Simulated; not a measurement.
# SrTlF3: the cost of one run

Program: an electronic-structure code. Level of theory: DFT PBEsol, scalar-relativistic, plane waves, PAW. These are calculated values, not measurements.

1 further run of the same task is left out (it didn't finish).

### Step 1. The structure to begin with

It takes space group Cm (No. 8, monoclinic). Conventional cell: a = 6.381 Å, b = 6.377 Å, c = 4.509 Å, α = 90.00°, β = 90.10°, γ = 90.00°. Ca (site symmetry m) has 6 F at 2.25 to 2.26 Å as nearest neighbours. Around Tl (site symmetry m) lie 12 F at 3.07 to 3.32 Å. F (site symmetry 1) has 2 Ca at 2.25 to 2.26 Å and 4 Tl at 3.12 to 3.25 Å as nearest neighbours. F (site symmetry m) has 2 Ca at 2.25 to 2.26 Å and 4 Tl at 3.07 to 3.32 Å as nearest neighbours.

Cell or atoms stand a little off a more symmetric structure (Pm-3m at a tolerance of 0.3 Å), so results at this geometry aren't those of that ideal crystal.

Coordinates:

```
CELL_PARAMETERS angstrom
3.19070 -3.18863 0.00000
3.19070 3.18863 0.00000
-0.00812 0.00000 4.50862
ATOMIC_POSITIONS crystal
Ca 0.50094 0.50094 0.48738
Tl 0.00823 0.00823 0.99386
F 0.49849 0.00042 0.48310
F 0.48850 0.48850 0.98695
F 0.00042 0.49849 0.48310
```

The structure comes from the Materials Project (structure only).

### Step 2. One element swapped, cell strained: Ca → Sr, first probe

The change: Sr takes all sites of Ca, and lengths are scaled by 1.023 as a first guess of the size; strain xx, yy, zz, yz, xz, xy = +3.6, +3.6, +3.6, +0.0, +0.0, +0.0 %.

Input file input.yaml:

```yaml
crystal:
  lattice:
    - [3.3823176158, -3.3801254199, 0.0]
    - [3.3823176158, 3.3801254199, 0.0]
    - [-0.0086044748, 0.0, 4.7793866675]
  atoms:
    - { symbol: Sr, position: [0.500945, 0.500945, 0.487376] }
    - { symbol: Tl, position: [0.008227, 0.008227, 0.99386] }
    - { symbol: F, position: [0.498494, 0.000421, 0.483097] }
    - { symbol: F, position: [0.488499, 0.488499, 0.986947] }
    - { symbol: F, position: [0.000421, 0.498494, 0.483097] }
basis:
  ecutwfc: 420
kpoints:
  mp_grid: { grid: [4, 4, 4] }
hamiltonian:
  xc: pbesol
scf:
  occupations: { method: gaussian, width: 0.1 }
output:
  forces: true
  stress: true
  eigenvalues: true
```

Launch:

```bash
> dft run input.yaml --threads 1 --pin off --max-ram 1331MiB --backend cpu --events-out ev --progress --plain --runs-dir out
```

Q: Estimate wall time and peak memory on 1 thread of an x86-64 CPU, shared host.

About 4 s, with a peak of 0.41 GiB.
